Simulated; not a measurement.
**PBE/3-21G run of BeH2 (SMILES [H][Be][H])**

Aim: the electronic atomisation energy of BeH2 at PBE/3-21G, from 3 runs. 

The results are computed with an electronic-structure code.

51 further runs of the same task are left out: 51 set aside as unsound or not needed.

**1. The molecule**

BeH2: 3 atoms, total charge 0, spin state singlet. SMILES: `[H][Be][H]`. The shape comes from GFN2-xTB, which is rough for such elements, and wasn't checked as a minimum.

Bond lengths: Be1–H2 1.279 Å, Be1–H3 1.279 Å. Angles: H2–Be1–H3 179.9°.

**2. The energy at PBE/3-21G**

input.yaml

```yaml
basis:
  gaussian: {orbitals: 3-21G.json}
crystal:
  periodic: [false, false, false]
  atoms:
    - {symbol: Be, position_ang: [-0.000840, -0.000480, -0.000030]}
    - {symbol: H, position_ang: [-0.018180, -0.022770, 1.279120]}
    - {symbol: H, position_ang: [0.019030, 0.023250, -1.279100]}
hamiltonian: {xc: {name: PBE}}
accuracy: high
```

The basis set 3-21G is read from a file made from the Basis Set Exchange's data (not shown).

The run is started by

```
$ dft run input.yaml --threads 1 --pin off --max-ram 2610MiB --events-out events.jsonl --progress --plain --runs-dir runs
```

Log:

```text
Warning: RAYON_NUM_THREADS=1 ignored (pool sized by the plan → 1); use --threads N
Functional definition: PBE
  name "PBE"
  parameter kappa = 0.804
  parameter beta = 0.06672455060314922
  exchange = pbe_x(kappa = kappa, mu = beta*pi^2/3)
  correlation = pbe_c(beta = beta)
242 factors; integrals over basis functions are off by at most 4.0e-9 eV
mean field evaluation 1: about -428.3603 eV, gradient 1.1e1 eV
mean field evaluation 2: about -428.7874 eV, gradient 4.8e0 eV
mean field evaluation 4: about -428.8920 eV, gradient 2.2e-1 eV
mean field evaluation 8: about -428.8833 eV, gradient 1.2e-3 eV
mean field -428.88325350 eV, -15.7611688587 hartree, gradient 9.8e-8 eV, S^2 0.000000; 0 other end points of the search recorded, 0 dependent functions left out
reference -428.88325626 eV, -15.7611689600 hartree; 3, 3 occupied and 10, 10 virtual orbitals, 242 factors
Total energy: -428.88325626 eV, -15.7611689600 hartree
```

Run time: 0.38 s. Hardware: 1 thread of Arm Neoverse V1, shared host.

**3. The Be atom at the same level**

input.yaml

```yaml
crystal:
  periodic: [false, false, false]
  atoms:
    - {symbol: Be, position_ang: [0.000000, 0.000000, 0.000000]}
basis:
  gaussian: {orbitals: 3-21G.json}
hamiltonian: {xc: {name: PBE}}
accuracy: high
```

The basis set 3-21G is read from a file made from the Basis Set Exchange's data (not shown).

Run the same way, it converges to -14.54025 Eh (log not shown).

**4. The H atom, same level**

input.yaml

```yaml
crystal:
  periodic: [false, false, false]
  atoms:
    - symbol: H
      position_ang: [0.000000, 0.000000, 0.000000]
basis:
  gaussian:
    orbitals: 3-21G.json
magnetization:
  spin_polarized: true
  initial_magnetization: 1
hamiltonian:
  xc: {name: PBE}
accuracy: high
```

The basis set 3-21G is read from a file made from the Basis Set Exchange's data (not shown).

Run the same way, it converges to -0.49439 Eh (log not shown).

**5. Summary of results**

Level: PBE/3-21G.

| quantity | value |
| --- | --- |
| molecule: total energy | -15.76117 Eh |
| Be atom: total energy | -14.54025 Eh |
| H atom: total energy | -0.49439 Eh |
| H atom: ⟨S²⟩ | 0.750 |
| electronic atomisation energy | 6.317 eV |

In words: Taking the molecule apart into free atoms costs 6.32 eV (146 kcal/mol), before zero-point energy and without spin-orbit coupling. The basis has no polarisation functions, which makes bonds too weak.
